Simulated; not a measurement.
Predict the output of the script below (the Python package of the program (0.2.0)).

`ch5gassi_tae.py`:
```python
# -*- coding: utf-8 -*-
"""Energy to split CH5GaSSi into its atoms."""

from collections import Counter

import dft as az


def energy(molecule, charge=0, unpaired=0):
    calc = (
        molecule.calculation()
        .basis(gaussian="cc-pVDZ")
        .functional("PBE0", dispersion="d4")
    )
    if charge:
        calc = calc.charge(charge)
    if unpaired:
        calc = calc.spin("collinear", total=unpaired)
    report = calc.run(threads=1, backend="cpu").report
    if report["published_state_doubts"]:
        print("  doubts:", report["published_state_doubts"])
    return report["free_energy_ev"]


def main():
    geometry_ang = [
        ("C", (-0.8073, -0.0233, -0.6277)),
        ("Si", (-0.6781, -0.3522, 1.1803)),
        ("Ga", (1.6688, 0.75, 0.1933)),
        ("S", (0.4549, -0.9085, -1.5789)),
        ("H", (-0.7012, 1.0996, -0.83)),
        ("H", (-1.8727, -0.2514, -0.9772)),
        ("H", (0.6991, 0.0379, 1.6326)),
        ("H", (-0.8384, -1.7704, 1.4047)),
        ("H", (-0.5073, -0.0233, -0.6277)),
    ]
    ch5gassi = az.Crystal.molecule()
    for symbol, xyz in geometry_ang:
        ch5gassi = ch5gassi.atom(symbol, xyz)

    # unpaired electrons of the ground-state atoms
    unpaired = {"C": 2, "Si": 2, "Ga": 1, "S": 2, "H": 1}
    counts = Counter(site.symbol for site in ch5gassi.cartesian_sites)
    atom_energy = {s: energy(az.Crystal.molecule().atom(s, (0, 0, 0)), 0, unpaired[s]) for s in counts}
    whole = energy(ch5gassi, 0, 0)
    for s, e in atom_energy.items():
        print(f"{s:2s} x{counts[s]}  {e:14.5f} eV")
    print(f"CH5GaSSi: {whole:.5f} eV")
    split = sum(counts[s] * e for s, e in atom_energy.items()) - whole
    print(f"atomisation energy (no zero-point term): {96.485332 * split:.1f} kJ/mol, {split / sum(counts.values()):.3f} eV an atom")


if __name__ == "__main__":
    main()
```

Running `python ch5gassi_tae.py` prints:
```text
C  x1     -1028.56355 eV
Si x1     -7870.82154 eV
Ga x1    -52368.92050 eV
S  x1    -10829.25247 eV
H  x5       -13.61358 eV
CH5GaSSi: -72092.38639 eV
atomisation energy (no zero-point term): -7066.5 kJ/mol, -8.138 eV an atom
```

The input holds a mistake (two atoms almost overlap), so what it prints is no property of CH5GaSSi. The geometry is a force-field or estimated start, not a minimum of this method, and the basis set is short of its limit. All parts are taken at fixed geometry, without zero-point energy. For Al to Cl the sets with a tight d function, cc-pV(X+d)Z, are usual. The whole script took 6.2 s on 1 thread of Arm Neoverse V2, with other jobs on the host, peak memory 0.3 GiB.

(A comment or docstring line of the script was reworded after the run, the code is as it ran; lines on the test bed's own set-up are left out of the output.)
